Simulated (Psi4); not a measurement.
# AlNH4O2 (SMILES [NH2][Al]([OH])[OH]): a chain of runs, part 2 of 2

Psi4 1.11. Earlier steps stand in the parts before.

### 5 The doublet anion: a single-point energy at UPBE/def2-SVPD (density fitting) (run 4)

calc.dat

```
memory 1600 mb

molecule system {
  -1 2
  N
  Al 1 R2
  O 2 R3 1 A3
  O 2 R4 3 A4 1 D4
  H 1 R5 2 A5 4 D5
  H 1 R6 5 A6 2 D6
  H 3 R7 2 A7 4 D7
  H 4 R8 2 A8 3 D8

  R2 = 1.780752
  R3 = 1.729123
  A3 = 124.22588
  R4 = 1.72589
  A4 = 118.58339
  D4 = 179.99981
  R5 = 1.018354
  A5 = 125.61287
  D5 = -179.99794
  R6 = 1.019336
  A6 = 110.68841
  D6 = -179.99952
  R7 = 0.966969
  A7 = 124.9283
  D7 = -179.99754
  R8 = 0.96753
  A8 = 122.22952
  D8 = 0.00223
  units angstrom
  symmetry c1
}

set {
  reference uks
}

e_tot, wfn = energy('pbe/def2-SVPD', return_wfn=True)
```

The run is started by

```sh
psi4 -n 1 calc.dat calc.out
```

calc.out:

```text
[...]
  Running in c1 symmetry.
[...]
  Nuclear repulsion =  159.004028699206003
[...]
  Multiplicity = 2
[...]
  Nalpha       = 21
  Nbeta        = 20
[...]
    Number of basis functions: 122
[...]
   @DF-UKS iter   1:  -448.55793548790251    2.39659e-01   1.25650e-02 DIIS/ADIIS
[...]
   @DF-UKS iter  11:  -449.60477894860122   -4.81667e-08   4.96535e-07 DIIS
[...]
   @S^2 Observed:                7.507349464E-01
[...]
    Orbital Energies [Eh]
    ---------------------
    Alpha Occupied:
       1A    -55.218481     2A    -18.587096     3A    -18.584601
       4A    -13.811476     5A     -3.766106     6A     -2.375092
       7A     -2.370992     8A     -2.369711     9A     -0.709894
      10A     -0.701567    11A     -0.579518    12A     -0.294718
      13A     -0.276162    14A     -0.264348    15A     -0.203219
      16A     -0.130558    17A     -0.124907    18A     -0.123141
      19A     -0.102401    20A     -0.061807    21A      0.072478
    Alpha Virtual:
      22A      0.130919    23A      0.145415    24A      0.158434
      25A      0.160707    26A      0.175644    27A      0.185729
[...]
  @DF-UKS Final Energy:  -449.60477894860122
   => Energetics <=
    Nuclear Repulsion Energy =            159.0040286992060032
    One-Electron Energy =                -944.6616033116579274
    Two-Electron Energy =                 380.0761252174497713
    DFT Exchange-Correlation Energy =     -44.0233295535990052
    Empirical Dispersion Energy =           0.0000000000000000
    VV10 Nonlocal Energy =                  0.0000000000000000
    Total Energy =                       -449.6047789486012221
[...]
 Multipole Moments:
 ------------------------------------------------------------------------------------
     Multipole            Electronic (a.u.)      Nuclear  (a.u.)        Total (a.u.)
 ------------------------------------------------------------------------------------
 L = 1.  Multiply by 2.5417464519 to convert [e a0] to [Debye]
 Dipole X            :         -0.0000370            0.0000510            0.0000139
 Dipole Y            :          0.7228204           -0.6855324            0.0372880
 Dipole Z            :          2.1502204           -2.2114662           -0.0612458
 Magnitude           :                                                    0.0717039
[...]
```

It took 17 s on 1 thread of Intel Xeon Platinum 8259CL at 2.50GHz (Skylake/Cascade Lake), shared host; peak memory 0.78 GiB.

### 6 The doublet anion: a structure relaxation at UPBE/def2-SVPD (density fitting) (run 5)

run.py

```python
import psi4

psi4.set_memory('1600 MB')
psi4.set_num_threads(1)
psi4.core.set_output_file('psi4.out', False)

mol = psi4.geometry("""
-1 2
N     -0.88385703     2.63272864     0.30955604
Al     0.04578428    -0.58358144    -0.02991059
O      3.02479768    -1.54671438    -0.96524754
O     -2.19611687    -2.86000033     0.62500424
H      0.23761227     4.16323295    -0.01171819
H     -2.64500052     3.18354790     0.86224802
H      4.40722872    -0.42369360    -1.37360413
H     -1.83984302    -4.64791746     0.48590339
units bohr
symmetry c1
""")

psi4.set_options(dict(reference='uks', geom_maxiter=50))

energy_value, wavefunction = psi4.optimize('pbe/def2-SVPD', return_wfn=True)
print(f'pbe/def2-SVPD energy: {energy_value:.10f} Eh')
mol.save_xyz_file('final.xyz', False)
```

The run is started by

```sh
python run.py
```

psi4.out:

```text
[...]
  Running in c1 symmetry.
[...]
  Nuclear repulsion =  159.004049989091584
[...]
  Multiplicity = 2
[...]
  Nalpha       = 21
  Nbeta        = 20
[...]
    Number of basis functions: 122
[...]
   @DF-UKS iter   1:  -448.55793528026493    2.39659e-01   1.25650e-02 ADIIS/DIIS
[...]
   @DF-UKS iter   9:  -449.60657720312832   -8.58336e-12   5.38419e-09 DIIS
[...]
   @S^2 Observed:                7.508927089E-01
[...]
  @DF-UKS Final Energy:  -449.60657720312832
   => Energetics <=
    Nuclear Repulsion Energy =            156.8785241014939515
    One-Electron Energy =                -940.4575419041719897
    Two-Electron Energy =                 377.9617589605129524
    DFT Exchange-Correlation Energy =     -43.9893183609633169
    Empirical Dispersion Energy =           0.0000000000000000
    VV10 Nonlocal Energy =                  0.0000000000000000
    Total Energy =                       -449.6065772031283245
[...]
 Multipole Moments:
 ------------------------------------------------------------------------------------
     Multipole            Electronic (a.u.)      Nuclear  (a.u.)        Total (a.u.)
 ------------------------------------------------------------------------------------
 L = 1.  Multiply by 2.5417464519 to convert [e a0] to [Debye]
 Dipole X            :         -0.1197124           -0.0160694           -0.1357818
 Dipole Y            :         -2.3576838            2.4507520            0.0930682
 Dipole Z            :         -0.0015503            0.0449353            0.0433850
 Magnitude           :                                                    0.1702370
[...]
  -Total Gradient:
     Atom            X                  Y                   Z
    ------   -----------------  -----------------  -----------------
       1        0.000015718825    -0.000299598417    -0.000009155913
       2       -0.000138107150    -0.000260660255     0.000037145572
       3       -0.000177453826     0.000072589972     0.000056548865
       4       -0.000018452245     0.000308140045     0.000010972842
       5       -0.000054486358    -0.000001851447     0.000016616855
       6        0.000011190199     0.000087650972    -0.000002009328
       7       -0.000098837601     0.000024797059     0.000030898361
       8        0.000019497184    -0.000044664529    -0.000006784592
[...]
```

The script printed:

```text
Some dependencies such as QCElemental have not yet finished migration to pydantic v2. If issues are encountered please downgrade pydantic or upgrade QCElemental as appropriate
	Unable to completely converge to displaced geometry.
	RMS(dx):  2.370e-06 	Max(dx):  7.020e-06 	RMS(dq):  2.993e-06
	Previous geometry is closer to target in internal coordinates, so using that one.

	Best geometry has RMS(Delta(q)) = 2.59e-06

	Unable to completely converge to displaced geometry.
	RMS(dx):  2.136e-06 	Max(dx):  6.354e-06 	RMS(dq):  2.513e-06
	Previous geometry is closer to target in internal coordinates, so using that one.

	Best geometry has RMS(Delta(q)) = 2.51e-06

	Unable to completely converge to displaced geometry.
	RMS(dx):  3.569e-06 	Max(dx):  1.016e-05 	RMS(dq):  4.508e-06
	Previous geometry is closer to target in internal coordinates, so using that one.

	Best geometry has RMS(Delta(q)) = 3.72e-06

	Unable to completely converge to displaced geometry.
	RMS(dx):  2.821e-06 	Max(dx):  7.708e-06 	RMS(dq):  4.379e-06
	Previous geometry is closer to target in internal coordinates, so using that one.

	Best geometry has RMS(Delta(q)) = 3.78e-06

	Unable to completely converge to displaced geometry.
	RMS(dx):  2.159e-06 	Max(dx):  5.791e-06 	RMS(dq):  2.721e-06
	Previous geometry is closer to target in internal coordinates, so using that one.

	Best geometry has RMS(Delta(q)) = 2.51e-06

	Energy has increased in a minimization.
	Energy ratio indicates iffy step.
	Intrafrag trust radius decreased to   0.25.
	Previous geometry is closer to target in internal coordinates, so using that one.

	Best geometry has RMS(Delta(q)) = 8.93e-07

Optimizer: Optimization complete!
pbe/def2-SVPD energy: -449.6065772031 Eh
```

It took 2.1 min on 1 thread of Intel Xeon Platinum 8259CL at 2.50GHz (Skylake/Cascade Lake), shared host; peak memory 0.84 GiB.

Steps, from the record of the run:

```csv
step,energy from the first frame kept (eV),largest force (eV/Å)
0,0.0000,0.6476
1,-0.0287,0.3377
2,-0.0433,0.1095
3,-0.0477,0.0614
4,-0.0489,0.0347
5,-0.0489,0.0161
6,-0.0489,0.0159
```

After the run. Bond lengths: N1–Al2 1.805 Å, Al2–O3 1.761 Å, Al2–O4 1.760 Å, N1–H5 1.024 Å, N1–H6 1.025 Å, O3–H7 0.980 Å, O4–H8 0.974 Å. Angles: N1–Al2–O3 125.7°, N1–Al2–O4 114.9°, O3–Al2–O4 119.4°, Al2–N1–H5 124.0°, Al2–N1–H6 124.5°, Al2–O3–H7 115.1°, Al2–O4–H8 115.7°, H5–N1–H6 111.5°.

### 7 Outcome

What follows sums up all 2 parts.

| quantity | value |
| --- | --- |
| run 1, PBE/def2-SVPD: total energy at the end | -449.61650 Eh |
| run 1, PBE/def2-SVPD: dipole moment | 1.70 D |
| run 1, PBE/def2-SVPD: HOMO energy | -6.05 eV |
| run 1, PBE/def2-SVPD: LUMO energy | -1.45 eV |
| run 1, PBE/def2-SVPD: HOMO–LUMO gap | 4.60 eV |
| doublet cation, run 2: total energy | -449.26430 Eh |
| doublet cation, run 2: HOMO energy (highest over α and β) | -12.89 eV |
| doublet cation, run 2: LUMO energy (lowest over α and β) | -12.89 eV |
| doublet cation, run 2: ⟨S²⟩ | 0.754 |
| doublet cation, run 3: total energy at the end | -449.27403 Eh |
| doublet cation, run 3: HOMO energy (highest over α and β) | -12.86 eV |
| doublet cation, run 3: LUMO energy (lowest over α and β) | -12.42 eV |
| doublet cation, run 3: ⟨S²⟩ | 0.754 |
| doublet anion, run 4: total energy | -449.60478 Eh |
| doublet anion, run 4: HOMO energy (highest over α and β) | 1.97 eV |
| doublet anion, run 4: LUMO energy (lowest over α and β) | 2.35 eV |
| doublet anion, run 4: ⟨S²⟩ | 0.751 |
| doublet anion, run 5: total energy at the end | -449.60658 Eh |
| doublet anion, run 5: HOMO energy (highest over α and β) | 1.92 eV |
| doublet anion, run 5: LUMO energy (lowest over α and β) | 2.31 eV |
| doublet anion, run 5: ⟨S²⟩ | 0.751 |
| adiabatic electron affinity (to the doublet anion, no zero-point term) | -0.270 eV |
| adiabatic ionisation energy (to the doublet cation, no zero-point term) | 9.319 eV |

What this shows: The adiabatic electron affinity (to the doublet anion, no zero-point term) is −0.27 eV (−26.1 kJ/mol). A negative value puts this state of the anion above the relaxed parent: the electron is not bound at this level, and such a value depends on the basis. The adiabatic ionisation energy (to the doublet cation, no zero-point term) is 9.32 eV (899 kJ/mol). The optimisation (run 1, PBE/def2-SVPD) took 6 steps and changed the energy by -0.055 eV. The optimisation (doublet cation, run 3) took 15 steps and changed the energy by -0.265 eV. The HOMO (doublet anion, run 4) lies at positive energy, 1.97 eV, as semi-local functionals often give for anions; only total energies tell whether the electron is bound.
